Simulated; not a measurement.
**SiTe2: what a guessed cell relaxes into**

Where does this trial cell of SiTe2 go when cell and atoms are let free?

Computed with an electronic-structure code (DFT PBE, scalar-relativistic, plane waves, PAW, unless a step's input says otherwise).

2 further runs of the same task are left out: 1 that didn't finish, 1 set aside as unsound or not needed.

**1. The structure to begin with**

Symmetry: F-43m, No. 216, cubic system. The conventional cell has a = 7.634 Å, b = 7.634 Å, c = 7.634 Å, α = 90.00°, β = 90.00°, γ = 90.00°. Si (site symmetry -43m) is surrounded by 4 Te at 3.31 Å. Te (site symmetry -43m) has 4 Te at 3.31 Å as nearest neighbours. Te (site symmetry -43m) is surrounded by 4 Si at 3.31 Å and 4 Te at 3.31 Å.

Coordinates:

```cif
data_structure
_symmetry_space_group_name_H-M 'F-43m'
_symmetry_Int_Tables_number 216
_cell_length_a 7.6344
_cell_length_b 7.6344
_cell_length_c 7.6344
_cell_angle_alpha 90.000
_cell_angle_beta 90.000
_cell_angle_gamma 90.000
_cell_volume 444.97
loop_
_atom_site_label
_atom_site_type_symbol
_atom_site_symmetry_multiplicity
_atom_site_Wyckoff_symbol
_atom_site_fract_x
_atom_site_fract_y
_atom_site_fract_z
_atom_site_occupancy
Si1 Si 4 d 0.25000 0.25000 0.75000 1
Te1 Te 4 c 0.25000 0.25000 0.25000 1
Te2 Te 4 b 0.50000 0.00000 0.00000 1
```

Recipe of the guess: random cell by space group and Wyckoff sites (F-43m, No. 216). Lengths come from tabulated atomic sizes and are only a guess.

**2. The guess as it stands, on a coarse mesh**

Contents of input.yaml:

```yaml
crystal:
  lattice:
    - [0.0, 3.81722042, 3.81722042]
    - [3.81722042, 0.0, 3.81722042]
    - [3.81722042, 3.81722042, 0.0]
  atoms:
    - { symbol: Si, position: [0.25, 0.25, 0.25] }
    - { symbol: Te, position: [0.75, 0.75, 0.75] }
    - { symbol: Te, position: [0.5, 0.5, 0.5] }
basis:
  ecutwfc: 420
kpoints:
  mp_grid: { grid: [4, 4, 4] }
hamiltonian:
  xc: pbe
scf:
  occupations: { method: gaussian, width: 0.1 }
  lower_state_search: "off"
output:
  forces: true
  stress: true
  eigenvalues: true
```

Run with:

```console
> dft run input.yaml --threads 1 --pin off --max-ram 2560MiB --backend cpu --events-out ev --progress --plain --runs-dir out
```

Log, cut to the lines that bear on the results:

```text
[...]
SCF converged after 6 iterations
Free energy (F): -14593.200700 eV
[...]
E sigma→0 (E₀):  -14593.191197 eV
Entropy (-TS):   -0.019007 eV (-6.336 meV/atom)
Fermi energy:    5.527990 eV
[...]
--- Forces (eV/Å), atoms counted from 1 ---
  atom   1  Si    -0.00000000     0.00000000     0.00000000
  atom   2  Te     0.00000000    -0.00000000     0.00000000
  atom   3  Te     0.00000000     0.00000000     0.00000000
[...]
--- Stress (GPa, compression-positive) ---
       -5.278371       0.000000      -0.000000
        0.000000      -5.278371       0.000000
        0.000000       0.000000      -5.278371
  P = ⅓ Tr σ = -5.2784 GPa (-52.784 kbar)
--- Band table (eV; the first three rows and the last of 8) ---
  k-point 0: bands = ["-31.7898", "-31.7898", "-31.7855", "-31.7855", "-31.7855", "-31.1179", "-31.1179", "-31.1179", "-31.1161", "-31.1161", "-6.7401", "-3.5190", "-0.4013", "2.8832", "2.8832", "2.8832", "3.8544", "3.8544", "3.8544", "7.1765", "7.1765", "7.1765"]
[...]
```

Run time: 1.5 s. Hardware: 1 thread of AMD EPYC 7B13 (Zen 3), shared host; peak memory 0.39 GiB.

Read-out: pressure -5.3 GPa, largest force 0.00 eV/Å, gap on this mesh none (metal). A cheap, loose relaxation comes first.

**3. Coarse relaxation**

Changes to input.yaml since step 2:

```diff
@@ -22 +22,6 @@
   eigenvalues: true
+relax:
+  adjacent_minimum: "off"
+  f_tol: 0.04
+  max_steps: 70
+  cell: { stress_tol: 0.4 }
```

Run with:

```console
> dft run input.yaml --threads 1 --pin off --max-ram 2560MiB --backend cpu --events-out ev --progress --plain --runs-dir out
```

Log:

```text
Warning: RAYON_NUM_THREADS=1 ignored (pool sized by the plan → 1); use --threads N
Engine: dft, x86_64-unknown-linux-gnu
Pseudopotentials: kind: paw
Pseudopotential: Si, paw, valence charge 4, recommended cutoff 420 eV (normal), Si.paw
Pseudopotential: Te, paw, valence charge 16, recommended cutoff 420 eV (normal), Te.paw
Functional definition: PBE
  parameter kappa = 0.804
  parameter beta = 0.06672455060314922
  exchange = pbe_x(kappa = kappa, mu = beta*pi^2/3)
  correlation = pbe_c(beta = beta)
Crystal: 3 atoms, lattice volume = 111.243 Å³
Basis set: ecut = 420 eV, 2109 PW (Γ), exchange–correlation on 80×80×80 points (8 copies of the dense FFT grid, shifted against one another)
Bands: 22, of which v1, the nominal top of the filled ones, is band 18 counted from 1 (17 counted from 0)
Symmetry: 24 space group operations
Space group: F-43m (ITA 216), of the structure as read, at distance tolerance 4.8e-5 Å
k-points: 8 of 64 (time reversal used)
Non-local potential: Si, projectors of the file, l = 0: 2, l = 1: 2, l = 2: 2
Non-local potential: Te, projectors of the file, l = 0: 2, l = 1: 2, l = 2: 2, l = 3: 2
PAW form: soft (Blöchl's): semilocal exchange-correlation on the pseudo side does not see the compensation charge
PAW one-centre angular grid: Si, 110 points (default); XC on 64 Gauss nodes
PAW one-centre angular grid: Te, 590 points (default); XC on 64 Gauss nodes
Initial density: superposition of atomic densities (neutral atoms: chi_scale 0, normalization atom), corrected by the library's trained network
Initial wavefunctions: pseudopotential atomic-orbital guess
Functional: x = pbe(κ = 0.804, μ = 0.2195149727645171), c = pbe(β = 0.06672455060314922)
SCF iter   1: F=—  HF=-14593.203232 eV  |F-HF|=—  |Δ(HF+E_count)|=         —  Δρ=1.70e-3  dr2=1.07e-2  ethr=1.77e-3  ⟨swp⟩=6.4  Hψ=821  notcnv=0
preconditioner: auto → LDOS  [insulator: Δε(μ)=0.304 eV  Ē_g=6.355 eV  σ=0.100 eV  W_gap=0.80  n_scr=14 (ndim 8)  ℏωp=14.1 eV  f_vac=0.080  D(μ)=3.80/eV (n_scr^D=26)  ε∞_Penn≈5.9  β→1.0]
SCF iter   2: F=—  HF=-14593.201133 eV  |F-HF|=—  |Δ(HF+E_count)|=   2.10e-3  Δρ=7.30e-4  dr2=1.93e-3  ethr=2.98e-5  ⟨swp⟩=2.6  Hψ=367  notcnv=0
SCF iter   3: F=—  HF=-14593.200865 eV  |F-HF|=—  |Δ(HF+E_count)|=   2.68e-4  Δρ=4.40e-4  dr2=2.41e-4  ethr=5.37e-6  ⟨swp⟩=2.1  Hψ=309  notcnv=0
SCF iter   4: F=—  HF=-14593.200701 eV  |F-HF|=—  |Δ(HF+E_count)|=   1.64e-4  Δρ=9.69e-5  dr2=1.59e-5  ethr=6.70e-7  ⟨swp⟩=2.0  Hψ=319  notcnv=0
SCF iter   5: F=—  HF=-14593.200700 eV  |F-HF|=—  |Δ(HF+E_count)|=   1.24e-6  Δρ=2.52e-5  dr2=1.12e-6  ethr=4.42e-8  ⟨swp⟩=3.0  Hψ=326  notcnv=0
SCF iter   6: F=-14593.200700 eV  HF=-14593.200700 eV  |F-HF|=2.60e-8  |Δ(HF+E_count)|=   3.51e-7  Δρ=5.19e-6  dr2=4.05e-8  ethr=2.78e-10  ⟨swp⟩=5.8  Hψ=840  notcnv=0
SCF 1 converged in 6 iterations: F = -14593.200700 eV  dr2 = 4.05e-8
relax step   1: F+E_penalty+E_count = -14593.20070018 eV  Δ(F+E_penalty+E_count) = +0.000e0 eV  max|allowed force component| = 1.095e-16 eV/Å  Δτ_max = 0.0000 Å  P = -5.278 GPa  Ω = 111.243 Å³  (6 SCF iters, dr2 threshold 1.00e-7 eV, accepted)
Crystal: 3 atoms, lattice volume = 95.754 Å³
Basis set: ecut = 420 eV, 1893 PW (Γ), exchange–correlation on 80×80×80 points (8 copies of the dense FFT grid, shifted against one another)
Initial density: handed on by an earlier stage of this run
Initial wavefunctions: those handed on with the density
iter 1 solved again at ethr=2.24e-4 eV; its pass at ethr=3.10e-3 eV (dr2=8.05e-2 eV) is discarded
SCF iter   1: F=—  HF=-14593.590109 eV  |F-HF|=—  |Δ(HF+E_count)|=         —  Δρ=5.22e-3  dr2=8.03e-2  ethr=2.24e-4  ⟨swp⟩=1.0  Hψ=1150  notcnv=0
preconditioner: auto → LDOS  [metal: Δε(μ)=0.032 eV  Ē_g=6.925 eV  σ=0.100 eV  W_gap=0.18  n_scr=14 (ndim 8)  ℏωp=15.2 eV  f_vac=0.054  D(μ)=2.60/eV (n_scr^D=14)  β→1.0]
SCF iter   2: F=—  HF=-14593.573342 eV  |F-HF|=—  |Δ(HF+E_count)|=   1.68e-2  Δρ=8.86e-4  dr2=1.42e-3  ethr=2.23e-4  ⟨swp⟩=2.0  Hψ=212  notcnv=0
SCF iter   3: F=—  HF=-14593.573299 eV  |F-HF|=—  |Δ(HF+E_count)|=   4.33e-5  Δρ=1.64e-4  dr2=4.38e-5  ethr=3.94e-6  ⟨swp⟩=2.0  Hψ=234  notcnv=0
SCF iter   4: F=—  HF=-14593.573309 eV  |F-HF|=—  |Δ(HF+E_count)|=   9.46e-6  Δρ=3.84e-5  dr2=3.76e-6  ethr=1.22e-7  ⟨swp⟩=2.0  Hψ=238  notcnv=0
SCF iter   5: F=-14593.573308 eV  HF=-14593.573308 eV  |F-HF|=7.61e-8  |Δ(HF+E_count)|=   7.30e-7  Δρ=1.28e-5  dr2=9.99e-8  ethr=8.33e-10  ⟨swp⟩=5.4  Hψ=938  notcnv=0
SCF 2 converged in 5 iterations: F = -14593.573308 eV  dr2 = 9.99e-8
relax step   2: F+E_penalty+E_count = -14593.57330781 eV  Δ(F+E_penalty+E_count) = -3.726e-1 eV  max|allowed force component| = 2.635e-16 eV/Å  Δτ_max = 0.0000 Å  P = -2.031 GPa  Ω = 95.754 Å³  energy of the carried Pulay correction = +1.823e-3 eV  (5 SCF iters, dr2 threshold 3.00e-7 eV, accepted)
Crystal: 3 atoms, lattice volume = 88.103 Å³
Basis set: ecut = 420 eV, 1759 PW (Γ), exchange–correlation on 80×80×80 points (8 copies of the dense FFT grid, shifted against one another)
iter 1 solved again at ethr=7.42e-5 eV; its pass at ethr=3.10e-3 eV (dr2=2.67e-2 eV) is discarded
SCF iter   1: F=—  HF=-14593.614272 eV  |F-HF|=—  |Δ(HF+E_count)|=         —  Δρ=3.24e-3  dr2=2.72e-2  ethr=7.42e-5  ⟨swp⟩=1.6  Hψ=1015  notcnv=0
preconditioner: auto → LDOS  [metal: Δε(μ)=0.092 eV  Ē_g=7.312 eV  σ=0.100 eV  W_gap=0.43  n_scr=14 (ndim 8)  ℏωp=15.8 eV  f_vac=0.045  D(μ)=1.95/eV (n_scr^D=14)  β→1.0]
SCF iter   2: F=—  HF=-14593.608216 eV  |F-HF|=—  |Δ(HF+E_count)|=   6.06e-3  Δρ=3.95e-4  dr2=1.31e-4  ethr=7.42e-5  ⟨swp⟩=2.0  Hψ=210  notcnv=0
SCF iter   3: F=—  HF=-14593.608310 eV  |F-HF|=—  |Δ(HF+E_count)|=   9.39e-5  Δρ=9.31e-5  dr2=1.46e-5  ethr=3.64e-7  ⟨swp⟩=2.1  Hψ=242  notcnv=0
SCF iter   4: F=—  HF=-14593.608312 eV  |F-HF|=—  |Δ(HF+E_count)|=   1.88e-6  Δρ=3.45e-5  dr2=2.08e-6  ethr=4.06e-8  ⟨swp⟩=2.0  Hψ=279  notcnv=0
SCF iter   5: F=-14593.608311 eV  HF=-14593.608311 eV  |F-HF|=2.85e-8  |Δ(HF+E_count)|=   6.52e-7  Δρ=7.30e-6  dr2=7.50e-8  ethr=8.33e-10  ⟨swp⟩=7.5  Hψ=852  notcnv=0
SCF 3 converged in 5 iterations: F = -14593.608311 eV  dr2 = 7.50e-8
relax step   3: F+E_penalty+E_count = -14593.60831133 eV  Δ(F+E_penalty+E_count) = -3.500e-2 eV  max|allowed force component| = 2.113e-16 eV/Å  Δτ_max = 0.0000 Å  P = +0.979 GPa  Ω = 88.103 Å³  energy of the carried Pulay correction = +2.829e-3 eV  (5 SCF iters, dr2 threshold 3.00e-7 eV, accepted)
Crystal: 3 atoms, lattice volume = 90.453 Å³
Basis set: ecut = 420 eV, 1807 PW (Γ), exchange–correlation on 80×80×80 points (8 copies of the dense FFT grid, shifted against one another)
iter 1 solved again at ethr=7.47e-6 eV; its pass at ethr=3.10e-3 eV (dr2=2.69e-3 eV) is discarded
SCF iter   1: F=—  HF=-14593.614150 eV  |F-HF|=—  |Δ(HF+E_count)|=         —  Δρ=9.86e-4  dr2=2.78e-3  ethr=7.47e-6  ⟨swp⟩=1.2  Hψ=995  notcnv=0
preconditioner: auto → LDOS  [insulator: Δε(μ)=0.166 eV  Ē_g=7.219 eV  σ=0.100 eV  W_gap=0.60  n_scr=14 (ndim 8)  ℏωp=15.6 eV  f_vac=0.050  D(μ)=1.60/eV (n_scr^D=14)  ε∞_Penn≈5.7  β→1.0]
SCF iter   2: F=—  HF=-14593.613557 eV  |F-HF|=—  |Δ(HF+E_count)|=   5.93e-4  Δρ=2.21e-4  dr2=1.22e-4  ethr=7.47e-6  ⟨swp⟩=2.0  Hψ=220  notcnv=0
SCF iter   3: F=—  HF=-14593.613540 eV  |F-HF|=—  |Δ(HF+E_count)|=   1.75e-5  Δρ=3.71e-5  dr2=1.91e-6  ethr=3.40e-7  ⟨swp⟩=2.0  Hψ=222  notcnv=0
SCF iter   4: F=-14593.613540 eV  HF=-14593.613540 eV  |F-HF|=3.15e-7  |Δ(HF+E_count)|=   7.65e-8  Δρ=1.44e-5  dr2=2.54e-7  ethr=8.33e-10  ⟨swp⟩=7.9  Hψ=874  notcnv=0
SCF 4 converged in 4 iterations: F = -14593.613540 eV  dr2 = 2.54e-7
relax step   4: F+E_penalty+E_count = -14593.61353954 eV  Δ(F+E_penalty+E_count) = -5.228e-3 eV  max|allowed force component| = 2.006e-16 eV/Å  Δτ_max = 0.0000 Å  P = -0.190 GPa  Ω = 90.453 Å³  energy of the carried Pulay correction = +2.512e-3 eV  (4 SCF iters, dr2 threshold 3.00e-7 eV, accepted)
Basis set: ecut = 420 eV, 1807 PW (Γ), exchange–correlation on 72×72×72 points (8 copies of the dense FFT grid, shifted against one another)
Initial wavefunctions: pseudopotential atomic-orbital guess (no wavefunctions were taken with the density)
iter 1 solved again at ethr=1.98e-7 eV; its pass at ethr=3.10e-3 eV (dr2=7.14e-5 eV) is discarded
SCF iter   1: F=—  HF=-14593.611694 eV  |F-HF|=—  |Δ(HF+E_count)|=         —  Δρ=1.20e-4  dr2=1.80e-6  ethr=1.98e-7  ⟨swp⟩=3.2  Hψ=1320  notcnv=0
preconditioner: auto → LDOS  [insulator: Δε(μ)=0.166 eV  Ē_g=7.212 eV  σ=0.100 eV  W_gap=0.60  n_scr=14 (ndim 8)  ℏωp=15.6 eV  f_vac=0.051  D(μ)=1.63/eV (n_scr^D=14)  ε∞_Penn≈5.7  β→1.0]
SCF iter   2: F=—  HF=-14593.611695 eV  |F-HF|=—  |Δ(HF+E_count)|=   1.61e-6  Δρ=2.50e-5  dr2=4.23e-7  ethr=4.99e-9  ⟨swp⟩=2.0  Hψ=320  notcnv=0
SCF iter   3: F=—  HF=-14593.611695 eV  |F-HF|=—  |Δ(HF+E_count)|=   3.45e-7  Δρ=5.93e-6  dr2=4.73e-8  ethr=1.18e-9  ⟨swp⟩=2.0  Hψ=320  notcnv=0
SCF iter   4: F=-14593.611695 eV  HF=-14593.611695 eV  |F-HF|=1.21e-9  |Δ(HF+E_count)|=   1.88e-8  Δρ=1.10e-6  dr2=1.19e-9  ethr=5.33e-12  ⟨swp⟩=4.2  Hψ=803  notcnv=0
SCF 5 converged in 4 iterations: F = -14593.611695 eV  dr2 = 1.19e-9
relax step   5: F+E_penalty+E_count = -14593.61169475 eV  Δ(F+E_penalty+E_count) = +1.845e-3 eV  max|allowed force component| = 1.872e-16 eV/Å  Δτ_max = 0.0000 Å  P = -0.202 GPa  Ω = 90.453 Å³  stress off target by 2.02e-1 GPa  SCF on the basis re-selected at this cell (its energy is not comparable with the rows above)  (4 SCF iters)
basis re-selected at this cell: Δ(F+E_penalty+E_count) = +1.845e-3 eV, ΔP = -0.012 GPa vs the last step (what re-selecting the basis moved, of the pressure what is left beyond the Pulay correction that the steps carried, after the strain that the cell walked since its last selection, with what the two solves' SCF thresholds leave and, on support functions, any second-order correction that the steps lacked; it is no measure of the basis error at this ecutwfc). The dense FFT grid was sized anew with the basis: this SCF ran on 36×36×36 points, the steps before it on 40×40×40, so part of this shift can come from that change (see relax.cell in the input reference). This SCF's stress stands 2.02e-1 GPa from its target on what of the cell is left free (relax.cell.stress_tol is 4.00e-1 GPa) and its largest allowed force component is 1.87e-16 eV/Å (relax.f_tol is 4.00e-2 eV/Å): within both
SCF converged after 4 iterations
Free energy (F): -14593.611695 eV
Harris-Foulkes:  -14593.611695 eV  (|F-HF|=1.21e-9)
Internal energy: -14593.603528 eV  (E = F + TS)
E sigma→0 (E₀):  -14593.607611 eV
Entropy (-TS):   -0.008167 eV (-2.722 meV/atom)
Fermi energy:    8.026037 eV
--- Per-component energies (eV) ---
  E_band       = -542.992077
  E_kinetic    = 395.816037
  E_local      = -2971.506395  (includes V_loc(G=0)·N_el)
  E_nonlocal   = -595.142785
  E_hartree    = 1819.897970
  E_xc         = -301.814403
  E_vxc        = -252.187467  (∫ρ·V_xc dr)
  E_paw        = -9835.351907  (= ΣΔE_a)
  E_vpaw       = -759.764725  (= ΣTr[D̂ρ^β])
  E_aug_tail   = -0.000387  (compensation charges beyond the density's cutoff)
  E_ewald      = -3105.501658
  E_smearing   = -0.008167  (= −TS)
  E_closure    = -0.000000  (closes the sum)
  Σ components = -14593.611695   (vs F -14593.611695, Δ=0.00e0)
--- Forces (eV/Å), atoms counted from 1 ---
  atom   1  Si     0.00000000     0.00000000     0.00000000
  atom   2  Te    -0.00000000    -0.00000000    -0.00000000
  atom   3  Te     0.00000000     0.00000000     0.00000000
  max |Σ_I F_I| component: 2.16e-16 eV/Å
--- Stress (GPa, compression-positive) ---
       -0.202443      -0.000000      -0.000000
       -0.000000      -0.202443       0.000000
       -0.000000       0.000000      -0.202443
  P = ⅓ Tr σ = -0.2024 GPa (-2.024 kbar)
--- Band table (eV; the first three rows and the last of 8) ---
  k-point 0: bands = ["-29.6467", "-29.6467", "-29.6440", "-29.6440", "-29.6440", "-28.8723", "-28.8723", "-28.8723", "-28.8677", "-28.8677", "-5.5118", "-0.7040", "2.4884", "4.6827", "4.6827", "4.6827", "5.7802", "5.7802", "5.7802", "9.8468", "9.8468", "9.8468"]
  k-point 1: bands = ["-29.6466", "-29.6466", "-29.6440", "-29.6440", "-29.6438", "-28.8725", "-28.8721", "-28.8721", "-28.8677", "-28.8677", "-5.1306", "-1.5066", "1.5511", "4.1307", "4.1307", "4.9431", "6.4016", "6.4016", "8.0052", "9.6160", "9.6160", "9.7640"]
  k-point 2: bands = ["-29.6465", "-29.6465", "-29.6441", "-29.6441", "-29.6436", "-28.8727", "-28.8719", "-28.8719", "-28.8678", "-28.8678", "-4.5222", "-2.5136", "0.9570", "3.8249", "3.8249", "5.7609", "6.5556", "6.5556", "8.7380", "10.3255", "10.3255", "10.5201"]
  k-point 7: bands = ["-29.6465", "-29.6464", "-29.6444", "-29.6441", "-29.6432", "-28.8732", "-28.8716", "-28.8716", "-28.8679", "-28.8679", "-3.8231", "-3.1711", "0.2690", "2.6119", "4.9800", "5.2894", "6.4789", "8.6452", "9.7521", "10.0338", "10.1521", "10.6222"]
--- Relaxed structure (4 steps of the walk, 4 accepted, 1 SCFs on fresh bases) ---
  F+E_penalty+E_count = -14593.61169475 eV   max|allowed force component| = 1.872e-16 eV/Å   (the final SCF, on the basis selected at the relaxed cell)
  cell:  # Å, volume = 90.4531 Å³
    - [2.471255435954361e-33, 3.5628520051407278, 3.5628520051407278]
    - [3.5628520051407278, 5.732293537007539e-33, 3.5628520051407278]
    - [3.5628520051407278, 3.5628520051407278, 5.197279473553501e-33]
  atoms:
    - { symbol: Si, position: [0.25, 0.25, 0.25] }
    - { symbol: Te, position: [0.75, 0.75, 0.75] }
    - { symbol: Te, position: [0.5, 0.5, 0.5] }
```

Wall time 7.8 s (1 thread of AMD EPYC 7B13 (Zen 3), shared host); peak memory 0.41 GiB.

The steps of the relaxation:

```csv
step,E - E(step 1) (eV/cell),largest force component (eV/Å),pressure (GPa),volume (Å³)
1,0.0000,0.0000,-5.28,111.24
2,-0.3726,0.0000,-2.03,95.75
3,-0.4076,0.0000,0.98,88.10
4,-0.4128,0.0000,-0.19,90.45
5,-0.4110,0.0000,-0.20,90.45
```

Step 1 is the start. Step 5 repeats the geometry before it on a plane-wave basis chosen anew for that cell, so its energy need not be comparable with the rows above.

Lengths and angles in the start's conventional setting:

|  | before | after | change |
| --- | --- | --- | --- |
| a (Å) | 7.634 | 7.126 | -6.7 % |
| b (Å) | 7.634 | 7.126 | -6.7 % |
| c (Å) | 7.634 | 7.126 | -6.7 % |
| volume (Å³/atom) | 37.08 | 30.15 | -18.7 % |
| shortest distance (Å) | 3.306 | 3.086 | -6.7 % |
| space group (0.01 Å) | F-43m | F-43m | same |

The run keeps the 24 symmetry operations of the start, so it could not have lowered the symmetry.

(Part 1 of 2 ends here.)
